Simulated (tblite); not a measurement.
# C7H11Al: the cost of one run

The runs use tblite 0.8.0 and PySCF 2.14.0, with density-fitted response routines of our own; the level of theory stands in each step. All values are computed, except where a source is named. Atoms count from 0, in the outputs and in this text.

## 1. The molecule as given

19 atoms, charge 0, multiplicity 1; geometry from: force field or distance geometry start.

Bonds of the start (Å): C0–C1 1.34, C1–C2 1.52, C2–C3 1.56, C3–C4 1.55, C4–Al5 1.96, Al5–C6 1.94, C6–C7 1.34, C6–C2 1.49, C0–H8 1.09, C0–H9 1.07, C1–H10 1.08, C2–H11 1.10, C3–H12 1.10, C3–H13 1.12, C4–H14 1.11, C4–H15 1.12, Al5–H16 1.59, C7–H17 1.09, C7–H18 1.08.

## 2. Optimising the geometry with GFN2-xTB

The job: settings as JSON, then the geometry in Å.

```
{"job": {"kind": "relax", "xc": "GFN2-xTB", "basis": "xTB"}, "charge": 0, "multiplicity": 1}
C      1.132100     2.399600     0.246000
C      0.097300     1.614900    -0.102400
C      0.334700     0.194100    -0.580100
C     -0.934200    -0.341400    -1.306000
C     -1.986900    -0.837300    -0.282600
Al    -0.971800    -1.590200     1.218100
C      0.633500    -0.711200     0.569400
C      1.867200    -0.911100     1.063700
H      0.939200     3.408400     0.599100
H      2.145200     2.054200     0.179100
H     -0.911500     1.998700    -0.010400
H      1.161900     0.189500    -1.312500
H     -1.378800     0.417900    -1.963300
H     -0.626700    -1.212100    -1.935300
H     -2.656400    -1.586400    -0.746800
H     -2.592000     0.021600     0.090900
H     -0.998600    -3.096600     1.739500
H      2.020100    -1.603900     1.887900
H      2.715900    -0.399500     0.638200
```

Started as:

```console
OMP_NUM_THREADS=1 python probes_run.py task.json out
```

The driver reads the jobs from task.json and runs them one after another.

Q: Estimate the wall time and peak memory of this first job on 1 thread of Arm Neoverse N1, shared host.

About 1.6 s, with a peak of 0.18 GiB.
